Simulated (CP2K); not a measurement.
# PBE/TZV2P-MOLOPT-PBE-GTH (core potential) run of IF (iodine monofluoride)

What is the vertical singlet–triplet gap of IF (iodine monofluoride) at PBE/TZV2P-MOLOPT-PBE-GTH (core potential)? 

The calculation is run with CP2K 2026.2.

8 further runs of the same task are left out: 5 that didn't finish, 3 set aside as unsound or not needed.

### Step 1. The molecule

The species is IF (2 atoms), meant as a singlet with charge 0. As SMILES, `FI`. The bond length is the measured one.

Bond lengths: F1–I2 1.910 Å.

### Step 2. A single-point energy at PBE/TZV2P-MOLOPT-PBE-GTH (core potential)

File mol.inp:

```
&FORCE_EVAL
    METHOD QS
    &DFT
        BASIS_SET_FILE_NAME BASIS_MOLOPT_UZH
        POTENTIAL_FILE_NAME POTENTIAL_UZH
        CHARGE 0
        MULTIPLICITY 1
        ! Quickstep
        &QS
            METHOD GPW
            EPS_DEFAULT 1.0E-10
        &END QS
        &MGRID
            CUTOFF 400
            REL_CUTOFF 50
            NGRIDS 4
        &END MGRID
        &POISSON
            PERIODIC NONE
            POISSON_SOLVER MULTIPOLE
        &END POISSON
        ! SCF settings
        &SCF
            SCF_GUESS ATOMIC
            EPS_SCF 1.0E-06
            MAX_SCF 80
            ADDED_MOS 3
            &DIAGONALIZATION
                ALGORITHM STANDARD
            &END DIAGONALIZATION
            &MIXING
                METHOD DIRECT_P_MIXING
                ALPHA 0.4
            &END MIXING
        &END SCF
        ! exchange and correlation
        &XC
            &XC_FUNCTIONAL PBE
            &END XC_FUNCTIONAL
        &END XC
        &PRINT
            &MOMENTS
                PERIODIC F
                REFERENCE COM
                MAX_MOMENT 1
            &END MOMENTS
            &MO ON
                ENERGIES T
                OCCUPATION_NUMBERS T
                NDIGITS 6
                &EACH
                    QS_SCF 0
                &END EACH
                ADD_LAST NUMERIC
            &END MO
            &HIRSHFELD OFF
            &END HIRSHFELD
        &END PRINT
    &END DFT
    &SUBSYS
        ! vacuum box
        &CELL
            ABC [angstrom] 7 7 8.9
            PERIODIC NONE
        &END CELL
        &COORD
            F      0.000000     0.000000     0.000000
            I      0.000000     0.000000     1.909759
        &END COORD
        &TOPOLOGY
            &CENTER_COORDINATES
            &END CENTER_COORDINATES
        &END TOPOLOGY
        &KIND F
            BASIS_SET TZV2P-MOLOPT-PBE-GTH-q7
            POTENTIAL GTH-PBE-q7
        &END KIND
        &KIND I
            BASIS_SET TZV2P-MOLOPT-PBE-GTH-q7
            POTENTIAL GTH-PBE-q7
        &END KIND
    &END SUBSYS
&END FORCE_EVAL

&GLOBAL
    PROJECT_NAME mol
    RUN_TYPE ENERGY
    PRINT_LEVEL MEDIUM
&END GLOBAL
```

The run is started by

```
$ OMP_NUM_THREADS=1 cp2k.psmp mol.inp > mol.out
```

The program printed (excerpt; [...] marks lines left out):

```text
CP2K| version string:                                       CP2K version 2026.2
[...]
 GLOBAL| Method name                                                        CP2K
[...]
 GLOBAL| Run type                                                         ENERGY
[...]
 DFT| Spin restricted Kohn-Sham (RKS) calculation                            RKS
 DFT| Multiplicity                                                             1
[...]
 DFT| Charge                                                                   0
[...]
 FUNCTIONAL| PBE:
 QS| Method:                                                                 GPW
[...]
 QS| Density cutoff [a.u.]:                                                200.0
[...]
 QS| Relative density cutoff [a.u.]:                                        25.0
[...]
                             - Atoms:                                          2
[...]
                             - Spherical basis functions:                     58
[...]
 Number of electrons:                                                         14
[...]
     1 P_Mix/Diag. 0.40E+00    0.7     1.40177055       -35.6943202721 -3.57E+01
[...]
    13 DIIS/Diag.  0.63E-06    0.6     0.00000037       -35.6589712708 -2.06E-12
  *** SCF run converged in    13 steps ***
[...]
  Overlap energy of the core charge distribution:               0.00000002411351
  Self energy of the core charge distribution:                -89.03656215345653
  Core Hamiltonian energy:                                     23.00758033895605
  Hartree energy:                                              37.24724057097438
  Exchange-correlation energy:                                 -6.87723005134500
  Total energy:                                               -35.65897127075759
[...]
                     Mulliken Population Analysis
 #  Atom  Element  Kind  Atomic population                           Net charge
       1     F        1          7.327532                             -0.327532
       2     I        2          6.672468                              0.327532
 # Total charge                             14.000000                 -0.000000
[...]
  Dipole moment [Debye]
    X=  0.5820174E-11 Y=  0.5823253E-11 Z=  0.1659305E+01  Total=      1.6593053
 ENERGY| Total FORCE_EVAL ( QS ) energy [hartree]            -35.658971270757590
[...]
```

Wall time 10 s (1 thread of Arm Neoverse V1, shared host); peak memory 0.44 GiB.

### Step 3. The triplet

File molecule.xyz:

```xyz
2

F      0.000000     0.000000     0.000000
I      0.000000     0.000000     1.909759
```

File molecule.inp:

```
&GLOBAL
  PROJECT molecule
  RUN_TYPE ENERGY
  PRINT_LEVEL MEDIUM
&END

&FORCE_EVAL
  METHOD Quickstep
  &DFT
    BASIS_SET_FILE_NAME BASIS_MOLOPT_UZH
    POTENTIAL_FILE_NAME POTENTIAL_UZH
    MULTIPLICITY 3
    LSD T
    &QS
      METHOD GPW
      EPS_DEFAULT 1.0E-10
    &END
    &MGRID
      CUTOFF 400
      REL_CUTOFF 50
      NGRIDS 4
    &END
    &POISSON
      PERIODIC NONE
      POISSON_SOLVER MULTIPOLE
    &END
    &SCF
      SCF_GUESS ATOMIC
      EPS_SCF 1.0E-06
      MAX_SCF 40
      &OT
        MINIMIZER CG
        PRECONDITIONER FULL_SINGLE_INVERSE
        LINESEARCH 3PNT
      &END
      &OUTER_SCF
        EPS_SCF 1.0E-06
        MAX_SCF 10
      &END
    &END
    &XC
      &XC_FUNCTIONAL PBE
      &END
    &END
    &PRINT
      &MOMENTS
        PERIODIC F
        REFERENCE COM
        MAX_MOMENT 1
      &END
      &MO_CUBES
        NLUMO 5
        NHOMO -1
        WRITE_CUBE F
      &END
      &HIRSHFELD OFF
      &END
    &END
  &END
  &SUBSYS
    &CELL
      ABC 7 7 8.9
      PERIODIC NONE
    &END
    &TOPOLOGY
      COORD_FILE_NAME molecule.xyz
      COORD_FILE_FORMAT XYZ
      &CENTER_COORDINATES
      &END
    &END
    &KIND F
      BASIS_SET TZV2P-MOLOPT-PBE-GTH-q7
      POTENTIAL GTH-PBE-q7
    &END
    &KIND I
      BASIS_SET TZV2P-MOLOPT-PBE-GTH-q7
      POTENTIAL GTH-PBE-q7
    &END
  &END
&END
```

The run is started by

```
$ OMP_NUM_THREADS=1 cp2k.psmp molecule.inp > molecule.out
```

The program printed (excerpt; [...] marks lines left out):

```text
CP2K| version string:                                       CP2K version 2026.2
[...]
 GLOBAL| Method name                                                        CP2K
[...]
 GLOBAL| Run type                                                         ENERGY
[...]
 DFT| Spin unrestricted (spin-polarized) Kohn-Sham calculation               UKS
 DFT| Multiplicity                                                             3
[...]
 DFT| Charge                                                                   0
[...]
 FUNCTIONAL| PBE:
 QS| Method:                                                                 GPW
[...]
 QS| Density cutoff [a.u.]:                                                200.0
[...]
 QS| Relative density cutoff [a.u.]:                                        25.0
[...]
                             - Atoms:                                          2
[...]
                             - Spherical basis functions:                     58
[...]
 Number of electrons:                                                          8
[...]
     1 OT CG       0.64E-01    0.9     0.05730535       -35.1837385204 -3.52E+01
[...]
    21 OT CG       0.85E-01    0.9     0.00000083       -35.5873274952 -1.62E-10
  *** SCF run converged in    21 steps ***
[...]
  Overlap energy of the core charge distribution:               0.00000002411351
  Self energy of the core charge distribution:                -89.03656215345653
  Core Hamiltonian energy:                                     23.15934168653783
  Hartree energy:                                              37.18686278999787
  Exchange-correlation energy:                                 -6.89696984239366
  Total energy:                                               -35.58732749520100
[...]
                     Mulliken Population Analysis
 #  Atom  Element  Kind  Atomic population (alpha,beta) Net charge  Spin moment
       1     F        1         3.787225     3.486541    -0.273766     0.300684
       2     I        2         4.212775     2.513459     0.273766     1.699316
 # Total charge and spin        8.000000     6.000000     0.000000     2.000000
[...]
  Dipole moment [Debye]
    X= -0.4213310E-05 Y= -0.1717180E-05 Z=  0.1537091E+01  Total=      1.5370914
[...]
 HOMO - LUMO gap [eV] :    0.254910
 ENERGY| Total FORCE_EVAL ( QS ) energy [hartree]            -35.587327495200995
[...]
```

It took 2.1 min on 1 thread of Arm Neoverse V1, shared host; peak memory 0.54 GiB.

### Step 4. Results

At PBE/TZV2P-MOLOPT-PBE-GTH (core potential):

| quantity | value |
| --- | --- |
| singlet: total energy | -35.65897 Eh |
| singlet: dipole moment | 1.66 D |
| singlet: HOMO energy | -6.66 eV |
| singlet: LUMO energy | -4.34 eV |
| singlet: HOMO–LUMO gap | 2.32 eV |
| triplet: total energy | -35.58733 Eh |
| triplet: dipole moment | 1.54 D |
| triplet: HOMO energy (highest over α and β) | -4.72 eV |
| triplet: ⟨S²⟩ | 2.003 |
| vertical energy of the triplet above the singlet | 1.950 eV |

What this shows: At this shape the triplet lies 1.95 eV (188 kJ/mol) above the singlet.
